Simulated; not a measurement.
# Ge3S: from a guess to a relaxed structure, part 2 of 2

Aim: relax a trial structure of Ge3S and see where it ends.

DFT PBE, scalar-relativistic, plane waves, PAW.

## (4) Full relaxation

The end of the coarse run is made exact in the group found at a tolerance of 0.06 Å and reduced to its primitive cell.

input.yaml

```yaml
crystal:
  lattice:
    - [0.0, 3.3164943561, 3.3164943561]
    - [3.3164943561, 0.0, 3.3164943561]
    - [3.3164943561, 3.3164943561, 0.0]
  atoms:
    - { symbol: Ge, position: [0.0, 0.0, 0.0] }
    - { symbol: Ge, position: [0.25, 0.25, 0.25] }
    - { symbol: Ge, position: [0.75, 0.75, 0.75] }
    - { symbol: S, position: [0.5, 0.5, 0.5] }
basis:
  ecutwfc: 420
kpoints:
  mp_grid: { grid: [12, 12, 12] }
hamiltonian:
  xc: pbe
scf:
  occupations: { method: gaussian, width: 0.1 }
output:
  forces: true
  stress: true
  eigenvalues: true
relax:
  adjacent_minimum: "off"
  f_tol: 0.01
  max_steps: 80
  cell: { stress_tol: 0.05 }
```

Command:

```bash
$ dft run input.yaml --threads 1 --pin off --max-ram 2560MiB --backend cpu --events-out ev --progress --plain --runs-dir out
```

Standard output:

```text
Warning: RAYON_NUM_THREADS=1 ignored (pool sized by the plan → 1); use --threads N
Engine: dft, x86_64-unknown-linux-gnu
Pseudopotentials: kind: paw
Pseudopotential: Ge, paw, valence charge 14, recommended cutoff 420 eV (normal), Ge.paw
Pseudopotential: S, paw, valence charge 6, recommended cutoff 420 eV (normal), S.paw
Functional definition: PBE
  parameter kappa = 0.804
  parameter beta = 0.06672455060314922
  exchange = pbe_x(kappa = kappa, mu = beta*pi^2/3)
  correlation = pbe_c(beta = beta)
Crystal: 4 atoms, lattice volume = 72.957 Å³
Basis set: ecut = 420 eV, 1411 PW (Γ), exchange–correlation on 64×64×64 points (8 copies of the dense FFT grid, shifted against one another)
Bands: 29, of which v1, the nominal top of the filled ones, is band 24 counted from 1 (23 counted from 0)
Symmetry: 48 space group operations
Space group: Fm-3m (ITA 225), of the structure as read, at distance tolerance 4.2e-5 Å
k-points: 72 of 1728
Non-local potential: Ge, projectors of the file, l = 0: 2, l = 1: 2, l = 2: 3, l = 3: 1
Non-local potential: S, projectors of the file, l = 0: 2, l = 1: 2, l = 2: 2
PAW form: soft (Blöchl's): semilocal exchange-correlation on the pseudo side does not see the compensation charge
PAW one-centre angular grid: Ge, 590 points (default); XC on 64 Gauss nodes
PAW one-centre angular grid: S, 110 points (default); XC on 64 Gauss nodes
Initial density: superposition of atomic densities (neutral atoms: chi_scale 0, normalization atom), corrected by the library's trained network
Initial wavefunctions: pseudopotential atomic-orbital guess
Functional: x = pbe(κ = 0.804, μ = 0.2195149727645171), c = pbe(β = 0.06672455060314922)
SCF iter   1: F=—  HF=-13785.604490 eV  |F-HF|=—  |Δ(HF+E_count)|=         —  Δρ=4.41e-3  dr2=3.86e-2  ethr=1.77e-3  ⟨swp⟩=5.8  Hψ=8411  notcnv=0
preconditioner: auto → Kerker (q_TF=auto, 2.544 Å⁻¹)  [metal: Δε(μ)=0.024 eV  Ē_g=20.205 eV  σ=0.100 eV  W_gap=0.13  n_scr=14 (ndim 8)  ℏωp=30.1 eV  f_vac=0.000  D(μ)=2.16/eV (n_scr^D=14)]
SCF iter   2: F=—  HF=-13785.596772 eV  |F-HF|=—  |Δ(HF+E_count)|=   7.72e-3  Δρ=1.80e-3  dr2=6.55e-3  ethr=8.05e-5  ⟨swp⟩=1.0  Hψ=2665  notcnv=0
SCF iter   3: F=—  HF=-13785.595418 eV  |F-HF|=—  |Δ(HF+E_count)|=   1.35e-3  Δρ=7.00e-4  dr2=6.84e-4  ethr=1.36e-5  ⟨swp⟩=2.0  Hψ=2269  notcnv=0
SCF iter   4: F=—  HF=-13785.595272 eV  |F-HF|=—  |Δ(HF+E_count)|=   1.47e-4  Δρ=1.58e-4  dr2=1.27e-5  ethr=1.43e-6  ⟨swp⟩=2.2  Hψ=2837  notcnv=0
SCF iter   5: F=—  HF=-13785.595244 eV  |F-HF|=—  |Δ(HF+E_count)|=   2.73e-5  Δρ=7.14e-5  dr2=2.48e-6  ethr=2.65e-8  ⟨swp⟩=2.0  Hψ=3785  notcnv=0
SCF iter   6: F=—  HF=-13785.595245 eV  |F-HF|=—  |Δ(HF+E_count)|=   9.62e-7  Δρ=1.28e-5  dr2=1.34e-7  ethr=5.18e-9  ⟨swp⟩=2.0  Hψ=2695  notcnv=0
SCF iter   7: F=-13785.595245 eV  HF=-13785.595245 eV  |F-HF|=2.22e-8  |Δ(HF+E_count)|=   6.47e-9  Δρ=3.76e-6  dr2=6.79e-9  ethr=2.08e-10  ⟨swp⟩=6.1  Hψ=7348  notcnv=0
SCF 1 converged in 7 iterations: F = -13785.595245 eV  dr2 = 6.79e-9
relax step   1: F+E_penalty+E_count = -13785.59524528 eV  Δ(F+E_penalty+E_count) = +0.000e0 eV  max|allowed force component| = 5.782e-18 eV/Å  Δτ_max = 0.0000 Å  P = +1.256 GPa  Ω = 72.957 Å³  (7 SCF iters, dr2 threshold 1.00e-7 eV, accepted)
Crystal: 4 atoms, lattice volume = 75.105 Å³
Basis set: ecut = 420 eV, 1459 PW (Γ), exchange–correlation on 64×64×64 points (8 copies of the dense FFT grid, shifted against one another)
Initial density: handed on by an earlier stage of this run
Initial wavefunctions: those handed on with the density
iter 1 solved again at ethr=3.89e-6 eV; its pass at ethr=3.10e-3 eV (dr2=1.87e-3 eV) is discarded
SCF iter   1: F=—  HF=-13785.598668 eV  |F-HF|=—  |Δ(HF+E_count)|=         —  Δρ=9.94e-4  dr2=1.87e-3  ethr=3.89e-6  ⟨swp⟩=1.0  Hψ=10114  notcnv=0
preconditioner: auto → Kerker (q_TF=auto, 2.532 Å⁻¹)  [metal: Δε(μ)=0.056 eV  Ē_g=20.122 eV  σ=0.100 eV  W_gap=0.29  n_scr=14 (ndim 8)  ℏωp=29.7 eV  f_vac=0.000  D(μ)=2.28/eV (n_scr^D=14)]
SCF iter   2: F=—  HF=-13785.598403 eV  |F-HF|=—  |Δ(HF+E_count)|=   2.65e-4  Δρ=4.62e-4  dr2=3.20e-4  ethr=3.89e-6  ⟨swp⟩=1.7  Hψ=2165  notcnv=0
SCF iter   3: F=—  HF=-13785.598333 eV  |F-HF|=—  |Δ(HF+E_count)|=   7.00e-5  Δρ=1.94e-4  dr2=3.55e-5  ethr=6.66e-7  ⟨swp⟩=1.8  Hψ=2211  notcnv=0
SCF iter   4: F=—  HF=-13785.598331 eV  |F-HF|=—  |Δ(HF+E_count)|=   1.95e-6  Δρ=5.84e-5  dr2=1.74e-6  ethr=7.39e-8  ⟨swp⟩=3.3  Hψ=3900  notcnv=0
SCF iter   5: F=-13785.598330 eV  HF=-13785.598330 eV  |F-HF|=1.23e-8  |Δ(HF+E_count)|=   1.46e-6  Δρ=1.67e-5  dr2=1.63e-7  ethr=8.33e-10  ⟨swp⟩=5.2  Hψ=9196  notcnv=0
SCF 2 converged in 5 iterations: F = -13785.598330 eV  dr2 = 1.63e-7
relax step   2: F+E_penalty+E_count = -13785.59832965 eV  Δ(F+E_penalty+E_count) = -3.084e-3 eV  max|allowed force component| = 1.058e-16 eV/Å  Δτ_max = 0.0000 Å  P = -0.695 GPa  Ω = 75.105 Å³  energy of the carried Pulay correction = -3.472e-4 eV  (5 SCF iters, dr2 threshold 4.00e-7 eV, accepted)
Crystal: 4 atoms, lattice volume = 74.326 Å³
iter 1 solved again at ethr=5.35e-7 eV; its pass at ethr=3.10e-3 eV (dr2=2.57e-4 eV) is discarded
SCF iter   1: F=—  HF=-13785.600271 eV  |F-HF|=—  |Δ(HF+E_count)|=         —  Δρ=3.60e-4  dr2=2.39e-4  ethr=5.35e-7  ⟨swp⟩=2.4  Hψ=9295  notcnv=0
preconditioner: auto → Kerker (q_TF=auto, 2.537 Å⁻¹)  [metal: Δε(μ)=0.034 eV  Ē_g=20.162 eV  σ=0.100 eV  W_gap=0.19  n_scr=14 (ndim 8)  ℏωp=29.8 eV  f_vac=0.000  D(μ)=2.25/eV (n_scr^D=14)]
SCF iter   2: F=—  HF=-13785.600218 eV  |F-HF|=—  |Δ(HF+E_count)|=   5.30e-5  Δρ=1.63e-4  dr2=3.88e-5  ethr=4.99e-7  ⟨swp⟩=1.8  Hψ=2182  notcnv=0
SCF iter   3: F=—  HF=-13785.600212 eV  |F-HF|=—  |Δ(HF+E_count)|=   5.87e-6  Δρ=6.70e-5  dr2=4.36e-6  ethr=8.09e-8  ⟨swp⟩=1.7  Hψ=2181  notcnv=0
SCF iter   4: F=—  HF=-13785.600212 eV  |F-HF|=—  |Δ(HF+E_count)|=   3.77e-7  Δρ=2.10e-5  dr2=2.23e-7  ethr=8.33e-10  ⟨swp⟩=2.8  Hψ=8291  notcnv=0
SCF iter   5: F=-13785.600212 eV  HF=-13785.600212 eV  |F-HF|=1.68e-9  |Δ(HF+E_count)|=   1.83e-7  Δρ=6.79e-6  dr2=2.79e-8  ethr=4.65e-10  ⟨swp⟩=3.6  Hψ=6046  notcnv=0
SCF 3 converged in 5 iterations: F = -13785.600212 eV  dr2 = 2.79e-8
relax step   3: F+E_penalty+E_count = -13785.60021154 eV  Δ(F+E_penalty+E_count) = -1.882e-3 eV  max|allowed force component| = 8.095e-17 eV/Å  Δτ_max = 0.0000 Å  P = -0.021 GPa  Ω = 74.326 Å³  energy of the carried Pulay correction = -2.224e-4 eV  (5 SCF iters, dr2 threshold 4.00e-7 eV, accepted)
Initial wavefunctions: pseudopotential atomic-orbital guess (no wavefunctions were taken with the density)
iter 1 solved again at ethr=2.74e-8 eV; its pass at ethr=3.10e-3 eV (dr2=1.32e-5 eV) is discarded
SCF iter   1: F=—  HF=-13785.600282 eV  |F-HF|=—  |Δ(HF+E_count)|=         —  Δρ=2.19e-4  dr2=7.82e-7  ethr=2.74e-8  ⟨swp⟩=3.0  Hψ=13041  notcnv=0
preconditioner: auto → Kerker (q_TF=auto, 2.537 Å⁻¹)  [metal: Δε(μ)=0.029 eV  Ē_g=20.162 eV  σ=0.100 eV  W_gap=0.16  n_scr=14 (ndim 8)  ℏωp=29.8 eV  f_vac=0.000  D(μ)=2.25/eV (n_scr^D=14)]
SCF iter   2: F=—  HF=-13785.600393 eV  |F-HF|=—  |Δ(HF+E_count)|=   1.11e-4  Δρ=1.11e-4  dr2=2.25e-7  ethr=1.63e-9  ⟨swp⟩=2.0  Hψ=3709  notcnv=0
SCF iter   3: F=—  HF=-13785.600438 eV  |F-HF|=—  |Δ(HF+E_count)|=   4.48e-5  Δρ=1.25e-5  dr2=4.40e-9  ethr=4.68e-10  ⟨swp⟩=2.8  Hψ=3914  notcnv=0
SCF iter   4: F=—  HF=-13785.600438 eV  |F-HF|=—  |Δ(HF+E_count)|=   5.40e-7  Δρ=1.64e-6  dr2=8.91e-10  ethr=9.16e-12  ⟨swp⟩=2.0  Hψ=3829  notcnv=0
SCF iter   5: F=—  HF=-13785.600438 eV  |F-HF|=—  |Δ(HF+E_count)|=   5.86e-9  Δρ=2.55e-7  dr2=4.59e-11  ethr=1.86e-12  ⟨swp⟩=2.0  Hψ=3827  notcnv=0
SCF iter   6: F=-13785.600438 eV  HF=-13785.600438 eV  |F-HF|=3.64e-12  |Δ(HF+E_count)|=  2.55e-11  Δρ=5.88e-8  dr2=3.18e-12  ethr=1.00e-12  ⟨swp⟩=4.0  Hψ=6470  notcnv=0
SCF 4 converged in 6 iterations: F = -13785.600438 eV  dr2 = 3.18e-12
relax step   4: F+E_penalty+E_count = -13785.60043847 eV  Δ(F+E_penalty+E_count) = -2.269e-4 eV  max|allowed force component| = 7.517e-17 eV/Å  Δτ_max = 0.0000 Å  P = -0.021 GPa  Ω = 74.326 Å³  stress off target by 2.09e-2 GPa  SCF on the basis re-selected at this cell (its energy is not comparable with the rows above)  (6 SCF iters)
basis re-selected at this cell: Δ(F+E_penalty+E_count) = -2.269e-4 eV, ΔP = +0.000 GPa vs the last step (what re-selecting the basis moved, of the pressure what is left beyond the Pulay correction that the steps carried, after the strain that the cell walked since its last selection, with what the two solves' SCF thresholds leave and, on support functions, any second-order correction that the steps lacked; it is no measure of the basis error at this ecutwfc). This SCF's stress stands 2.09e-2 GPa from its target on what of the cell is left free (relax.cell.stress_tol is 5.00e-2 GPa) and its largest allowed force component is 7.52e-17 eV/Å (relax.f_tol is 1.00e-2 eV/Å): within both
SCF converged after 6 iterations
Free energy (F): -13785.600438 eV
Harris-Foulkes:  -13785.600438 eV  (|F-HF|=3.64e-12)
Internal energy: -13785.589192 eV  (E = F + TS)
E sigma→0 (E₀):  -13785.594815 eV
Entropy (-TS):   -0.011246 eV (-2.812 meV/atom)
Fermi energy:    10.197112 eV
--- Per-component energies (eV) ---
  E_band       = -351.099769
  E_kinetic    = 434.616983
  E_local      = -6760.537081  (includes V_loc(G=0)·N_el)
  E_nonlocal   = 1272.862892
  E_hartree    = 2951.145290
  E_xc         = -322.787602
  E_vxc        = -279.509522  (∫ρ·V_xc dr)
  E_paw        = -6647.418697  (= ΣΔE_a)
  E_vpaw       = -920.824523  (= ΣTr[D̂ρ^β])
  E_aug_tail   = 0.000934  (compensation charges beyond the density's cutoff)
  E_ewald      = -4713.471911
  E_smearing   = -0.011246  (= −TS)
  E_closure    = 0.000000  (closes the sum)
  Σ components = -13785.600438   (vs F -13785.600438, Δ=0.00e0)
--- Forces (eV/Å), atoms counted from 1 ---
  atom   1  Ge    -0.00000000     0.00000000     0.00000000
  atom   2  Ge     0.00000000     0.00000000     0.00000000
  atom   3  Ge    -0.00000000    -0.00000000    -0.00000000
  atom   4  S      0.00000000     0.00000000     0.00000000
  max |Σ_I F_I| component: 1.39e-17 eV/Å
--- Stress (GPa, compression-positive) ---
       -0.020852      -0.000000      -0.000000
       -0.000000      -0.020852      -0.000000
       -0.000000      -0.000000      -0.020852
  P = ⅓ Tr σ = -0.0209 GPa (-0.209 kbar)
--- Band table (eV; the first three rows and the last of 72) ---
  k-point 0: bands = ["-14.6029", "-14.6029", "-14.5875", "-14.5875", "-14.5875", "-14.5723", "-14.5723", "-14.5723", "-14.5482", "-14.5482", "-14.2845", "-14.2845", "-14.2845", "-14.2777", "-14.2777", "-4.0994", "1.0544", "4.6700", "6.8063", "6.8063", "6.8063", "7.0199", "8.5574", "8.5574", "8.5574", "9.5873", "9.5873", "9.5873", "14.6621"]
  k-point 1: bands = ["-14.6019", "-14.6019", "-14.5882", "-14.5874", "-14.5874", "-14.5725", "-14.5725", "-14.5714", "-14.5491", "-14.5491", "-14.2847", "-14.2842", "-14.2842", "-14.2778", "-14.2778", "-4.0476", "0.9941", "4.4889", "6.6314", "6.6817", "6.7206", "6.7206", "8.6370", "8.6370", "9.0052", "9.5654", "9.5654", "10.2622", "14.9290"]
  k-point 2: bands = ["-14.5989", "-14.5989", "-14.5894", "-14.5871", "-14.5871", "-14.5731", "-14.5731", "-14.5698", "-14.5517", "-14.5517", "-14.2854", "-14.2835", "-14.2835", "-14.2782", "-14.2782", "-3.8960", "0.8155", "3.9579", "6.0216", "6.5438", "6.5438", "6.7078", "8.5859", "8.5859", "9.7854", "9.7854", "9.9957", "11.6459", "15.6279"]
  k-point 71: bands = ["-14.5890", "-14.5890", "-14.5853", "-14.5839", "-14.5818", "-14.5802", "-14.5802", "-14.5688", "-14.5601", "-14.5601", "-14.2842", "-14.2842", "-14.2814", "-14.2809", "-14.2772", "-2.6290", "1.1752", "1.1752", "1.2874", "6.8099", "7.1840", "7.5544", "7.5544", "11.2734", "11.2734", "13.8083", "13.9383", "14.0043", "14.8279"]
--- Relaxed structure (3 steps of the walk, 3 accepted, 1 SCFs on fresh bases) ---
  F+E_penalty+E_count = -13785.60043847 eV   max|allowed force component| = 7.517e-17 eV/Å   (the final SCF, on the basis selected at the relaxed cell)
  cell:  # Å, volume = 74.3259 Å³
    - [-5.6049092361851485e-34, 3.3371057529981694, 3.3371057529981694]
    - [3.3371057529981694, 1.9107645123358515e-35, 3.3371057529981694]
    - [3.3371057529981694, 3.3371057529981694, 2.2292252643918205e-34]
  atoms:
    - { symbol: Ge, position: [2.1020585035684298e-35, 8.060411384186862e-35, -1.9644417238384108e-34] }
    - { symbol: Ge, position: [0.24999999999999997, 0.24999999999999997, 0.24999999999999997] }
    - { symbol: Ge, position: [0.75, 0.75, 0.75] }
    - { symbol: S, position: [0.49999999999999994, 0.49999999999999994, 0.49999999999999994] }
```

Wall time 68 s (1 thread of Intel Xeon at 2.50GHz (Skylake/Cascade Lake), shared host); peak memory 0.45 GiB.

The steps of the relaxation:

| step | E - E(step 1) (eV/cell) | largest force component (eV/Å) | pressure (GPa) | volume (Å³) |
| --- | --- | --- | --- | --- |
| 1 | 0.0000 | 0.0000 | 1.26 | 72.96 |
| 2 | -0.0031 | 0.0000 | -0.70 | 75.11 |
| 3 | -0.0050 | 0.0000 | -0.02 | 74.33 |
| 4 | -0.0052 | 0.0000 | -0.02 | 74.33 |

Step 1 is the start. Step 4 repeats the geometry before it on a plane-wave basis chosen anew for that cell, so its energy need not be comparable with the rows above.

Lengths and angles in the start's conventional setting:

|  | before | after | change |
| --- | --- | --- | --- |
| a (Å) | 6.633 | 6.674 | +0.6 % |
| b (Å) | 6.633 | 6.674 | +0.6 % |
| c (Å) | 6.633 | 6.674 | +0.6 % |
| volume (Å³/atom) | 18.24 | 18.58 | +1.9 % |
| shortest distance (Å) | 2.872 | 2.890 | +0.6 % |
| space group (0.01 Å) | Fm-3m | Fm-3m | same |

Forces and stress were held to the start's 48 operations: a distortion of lower symmetry was not tested.

## (5) Outcome

What follows sums up all 2 parts. Changes of volume or cell count from the first structure of part 1.

```
                              quantity                                                                      value
symmetry at the end (tolerance 0.05 Å)                                                space group Fm-3m (No. 225)
                     conventional cell  a = 6.674 Å, b = 6.674 Å, c = 6.674 Å, α = 90.00°, β = 90.00°, γ = 90.00°
                                volume                                                              18.58 Å³/atom
              energy over the elements                                                              +0.35 eV/atom
                       gap on the mesh                                                               none (metal)
```

The space group Fm-3m (No. 225) is kept, and the volume per atom shrinks by 7.6 % from the first guess. With a positive formation energy it can't be a ground state. No finished test with a distortion of lower symmetry is shown, so the end may be a saddle point.
